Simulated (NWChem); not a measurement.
**One shape, several levels: CH8AlBSi (SMILES BC[SiH2][AlH2])**

Wanted: a comparison of 4 runs (HF/def2-SVP, PBE0/def2-SVP, PBE0/STO-3G, CCSD(T)/3-21G) of CH8AlBSi. 

Program for the calculation: NWChem 7.3.0.

## (1) Starting point

CH8AlBSi has 12 atoms, charge 0, and is taken as a singlet. SMILES: `BC[SiH2][AlH2]`. The shape is that of a PBE0-D4/def2-TZVP optimisation. This is one conformer, not always the lowest.

Bond lengths: B1–C2 1.530 Å, C2–Si3 1.924 Å, Si3–Al4 2.451 Å, B1–H5 1.198 Å, B1–H6 1.199 Å, C2–H7 1.090 Å, C2–H8 1.089 Å, Si3–H9 1.488 Å, Si3–H10 1.506 Å, Al4–H11 1.587 Å, Al4–H12 1.588 Å. Some angles: B1–C2–Si3 90.8°, C2–Si3–Al4 113.1°, B1–C2–H7 117.7°, B1–C2–H8 117.7°, Si3–C2–H7 105.8°, Si3–C2–H8 109.7°, C2–B1–H5 120.5°, C2–B1–H6 120.2°, C2–Si3–H9 109.0°, C2–Si3–H10 106.2°.

## (2) Energy and gradient at HF/def2-SVP (run 1)

File test.nw:

```
start test
memory 2200 mb

geometry units angstrom noautosym nocenter noautoz
 B     -1.054400     1.528100     0.768500
 C     -1.257300     0.381100    -0.223800
 Si     0.260900    -0.552400     0.500800
 Al     1.809100    -1.350900    -1.223500
 H     -0.405400     2.488200     0.464700
 H     -1.488700     1.446200     1.882900
 H     -2.112100    -0.277600    -0.069200
 H     -1.090900     0.590100    -1.279500
 H     -0.216600    -1.577700     1.468300
 H      1.015400     0.452200     1.331200
 H      2.667500    -2.670900    -1.021700
 H      1.949300    -0.511500    -2.564600
end

basis spherical bse
 * library def2-SVP
end

scf
 thresh 1e-08
 maxiter 80
 noprint "final vectors analysis"
end

task scf gradient
```

Launch:

```console
nwchem test.nw > test.out
```

Output:

```text
[...]
  functions       =   104
[...]
  wavefunction    = RHF
[...]
         Total SCF energy =   -597.807138919579
      One-electron energy =  -1178.395941156142
      Two-electron energy =    403.677570461964
 Nuclear repulsion energy =    176.911231774599
        Time for solution =     14.4s
[...]
                         RHF ENERGY GRADIENTS
    atom               coordinates                        gradient
                 x          y          z           x          y          z
   1 B      -1.992527   2.887690   1.452254    0.008019  -0.012299  -0.001892
   2 C      -2.375952   0.720175  -0.422921   -0.001434   0.007085   0.002338
   3 Si      0.493030  -1.043885   0.946375   -0.005260   0.006063  -0.005024
   4 Al      3.418703  -2.552831  -2.312080   -0.003613   0.003210   0.004083
   5 H      -0.766095   4.702016   0.878156   -0.000522  -0.001929  -0.000052
   6 H      -2.813235   2.732922   3.558165    0.000525  -0.000645  -0.001588
   7 H      -3.991290  -0.524588  -0.130769    0.000885  -0.002073   0.000423
   8 H      -2.061502   1.115127  -2.417904    0.001255  -0.001217  -0.000479
   9 H      -0.409315  -2.981421   2.774685   -0.000689  -0.000433   0.001512
  10 H       1.918828   0.854534   2.515603    0.000705   0.002615   0.001130
  11 H       5.040844  -5.047269  -1.930733    0.000425  -0.001449   0.000718
[...]
```

It took 20 s on 1 thread of Intel Xeon Platinum 8488C (Sapphire Rapids), shared host; peak memory 0.1 GiB.

## (3) Energy and gradient at PBE0/def2-SVP (run 2)

File geom.xyz:

```xyz
12

B     -1.054400     1.528100     0.768500
C     -1.257300     0.381100    -0.223800
Si     0.260900    -0.552400     0.500800
Al     1.809100    -1.350900    -1.223500
H     -0.405400     2.488200     0.464700
H     -1.488700     1.446200     1.882900
H     -2.112100    -0.277600    -0.069200
H     -1.090900     0.590100    -1.279500
H     -0.216600    -1.577700     1.468300
H      1.015400     0.452200     1.331200
H      2.667500    -2.670900    -1.021700
H      1.949300    -0.511500    -2.564600
```

File geom.nw:

```
START geom
memory 2200 mb

GEOMETRY noautosym nocenter noautoz
   load geom.xyz
END

BASIS "ao basis" spherical bse
   B library def2-SVP
   C library def2-SVP
   Si library def2-SVP
   Al library def2-SVP
   H library def2-SVP
END

DFT
   xc pbe0
   grid fine
   convergence energy 1e-08
   maxiter 100
   mulliken
   print low
END

TASK dft gradient
```

Launch:

```console
nwchem geom.nw > geom.out
```

Output:

```text
[...]
 d= 0,ls=0.0,diis     1   -599.0604033687 -7.76D+02  6.76D-03  2.39D-01     2.6
[...]
 d= 0,ls=0.0,diis     8   -599.1003396715 -3.78D-09  2.28D-06  5.97D-08    18.1
         Total DFT energy =     -599.100339671489
      One electron energy =    -1178.784156044561
           Coulomb energy =      454.434468977351
    Exchange-Corr. energy =      -51.661884378878
 Nuclear repulsion energy =      176.911231774599
[...]
                         DFT ENERGY GRADIENTS
    atom               coordinates                        gradient
                 x          y          z           x          y          z
   1 B      -1.992527   2.887690   1.452254    0.000702   0.001663   0.001577
   2 C      -2.375952   0.720175  -0.422921   -0.001522  -0.000004  -0.001369
   3 Si      0.493030  -1.043885   0.946375   -0.001229   0.000819   0.001412
   4 Al      3.418703  -2.552831  -2.312080    0.000341  -0.000050  -0.000259
   5 H      -0.766095   4.702016   0.878156   -0.003130  -0.005046   0.001499
   6 H      -2.813235   2.732922   3.558165    0.002314   0.000192  -0.005598
   7 H      -3.991290  -0.524588  -0.130769    0.004822   0.003330  -0.001060
   8 H      -2.061502   1.115127  -2.417904   -0.000837  -0.001719   0.006076
   9 H      -0.409315  -2.981421   2.774685    0.000726   0.001980  -0.001725
  10 H       1.918828   0.854534   2.515603   -0.001427  -0.001517  -0.001289
  11 H       5.040844  -5.047269  -1.930733   -0.000607   0.000901  -0.000175
[...]
```

Wall time 26 s (1 thread of Intel Xeon Platinum 8488C (Sapphire Rapids), shared host); peak memory 0.13 GiB.

## (4) Energy and gradient at PBE0/STO-3G (run 3)

File input.nw:

```
START input
memory stack 880 mb heap 220 mb global 1100 mb
charge 0

GEOMETRY units angstroms noautosym nocenter noautoz
  B     -1.054400     1.528100     0.768500
  C     -1.257300     0.381100    -0.223800
  Si     0.260900    -0.552400     0.500800
  Al     1.809100    -1.350900    -1.223500
  H     -0.405400     2.488200     0.464700
  H     -1.488700     1.446200     1.882900
  H     -2.112100    -0.277600    -0.069200
  H     -1.090900     0.590100    -1.279500
  H     -0.216600    -1.577700     1.468300
  H      1.015400     0.452200     1.331200
  H      2.667500    -2.670900    -1.021700
  H      1.949300    -0.511500    -2.564600
END

BASIS spherical bse
  * library STO-3G
END

DFT
  xc pbe0
  grid xfine
  convergence energy 1e-08
  maxiter 100
  mulliken
END

TASK dft gradient
```

Launch:

```console
nwchem input.nw > input.out
```

Output:

```text
[...]
          Wavefunction type:  closed shell.
          No. of atoms     :    12
          No. of electrons :    46
[...]
          Charge           :     0
          Spin multiplicity:     1
[...]
          AO basis - number of functions:    36
[...]
              XC Information
              --------------
                         PBE0 Method XC Functional
                     Hartree-Fock (Exact) Exchange  0.250
          PerdewBurkeErnzerhof Exchange Functional  0.750
            Perdew 1991 LDA Correlation Functional  1.000 local
           PerdewBurkeErnz. Correlation Functional  1.000 non-local
[...]
 d= 0,ls=0.0,diis     1   -592.2227497436 -7.69D+02  2.64D-02  2.64D-01     2.2
[...]
 d= 0,ls=0.0,diis     8   -592.2822074138 -1.11D-10  2.48D-06  8.63D-09    13.2
         Total DFT energy =     -592.282207413763
      One electron energy =    -1174.319564166227
           Coulomb energy =      457.031683387406
    Exchange-Corr. energy =      -51.905558409541
 Nuclear repulsion energy =      176.911231774599
[...]
      Total Density - Mulliken Population Analysis
     ---------------------------------------------
    Atom       Charge   Shell Charges
 -----------   ------   -------------------------------------------------------
    1 B    5     4.91   1.99  1.00  1.92
    2 C    6     6.39   1.99  1.24  3.16
    3 Si  14    13.70   2.00  1.99  5.88  1.36  2.47
    4 Al  13    12.34   2.00  1.98  5.78  1.18  1.40
    5 H    1     1.06   1.06
    6 H    1     1.06   1.06
    7 H    1     0.93   0.93
    8 H    1     0.93   0.93
    9 H    1     1.12   1.12
   10 H    1     1.12   1.12
[...]
  wavefunction    = closed shell
[...]
```

Wall time 19 s (1 thread of Intel Xeon Platinum 8488C (Sapphire Rapids), shared host); peak memory 0.15 GiB.

## (5) The energy at CCSD(T)/3-21G (run 4)

File mymol.nw:

```
echo
start mymol
memory 2200 mb

geometry units au noautosym nocenter noautoz
  B   -1.99252723   2.88769049   1.45225453
  C   -2.37595266   0.72017463  -0.42292071
  Si   0.49302955  -1.04388471   0.94637484
  Al   3.41870353  -2.55283102  -2.31207991
  H   -0.76609497   4.70201654   0.87815573
  H   -2.81323528   2.73292192   3.55816532
  H   -3.99129055  -0.52458797  -0.13076905
  H   -2.06150223   1.11512739  -2.41790458
  H   -0.40931468  -2.98142091   2.77468487
  H    1.91882791   0.85453415   2.51560342
  H    5.04084444  -5.04726951  -1.93073318
  H    3.68364313  -0.96659491  -4.84639162
end

basis spherical bse
  * library 3-21G
end

scf
  singlet
  rhf
  thresh 1e-08
  maxiter 80
end

ccsd
  freeze core 12
  maxiter 60
end

task ccsd(t) energy
```

Launch:

```console
nwchem mymol.nw > mymol.out
```

Output:

```text
[...]
  functions       =    60
[...]
  wavefunction    = RHF
[...]
         Total SCF energy =   -594.782674630667
      One-electron energy =  -1174.702241780288
      Two-electron energy =    403.008348127786
 Nuclear repulsion energy =    176.911219021835
        Time for solution =      2.8s
[...]
 Total MP2 energy:           -595.019783211147001
[...]
             energy      energy      error      ampl     ampl      Block
                                                time     time      time
[...]
 Total CCSD energy:           -595.071840613885342
[...]
 Total CCSD+T(CCSD) energy:           -595.079090248626130
[...]
 Total CCSD(T) energy:                -595.078830532952793
[...]
```

Wall time 28 s (1 thread of Intel Xeon Platinum 8488C (Sapphire Rapids), shared host); peak memory 0.13 GiB.

## (6) Overview of the runs

```tsv
run	level	iteration cap	module	energy (Eh)	largest force (eV/Å)	wall time
1	HF/def2-SVP	80	scf	-597.807139	0.761	20 s
2	PBE0/def2-SVP	100	dft	-599.100340	0.328	26 s
3	PBE0/STO-3G	100	dft	-592.282207	1.926	19 s
4	CCSD(T)/3-21G	80	ccsd(t)	-595.078831	–	28 s
```

## (7) Outcome

```
                                           quantity          value
                                run 4: total energy  -595.07883 Eh
         run 4: HOMO energy (Hartree–Fock orbitals)       -9.96 eV
         run 4: LUMO energy (Hartree–Fock orbitals)        0.48 eV
       run 4: HOMO–LUMO gap (Hartree–Fock orbitals)       10.44 eV
run 4: correlation energy (12 core orbitals frozen)     -296.2 mEh
                              run 4: (T) correction      -6.99 mEh
```

What this shows: In run 3 the basis is minimal, so the values are rough. All runs together took 92 s, the longest 28 s.
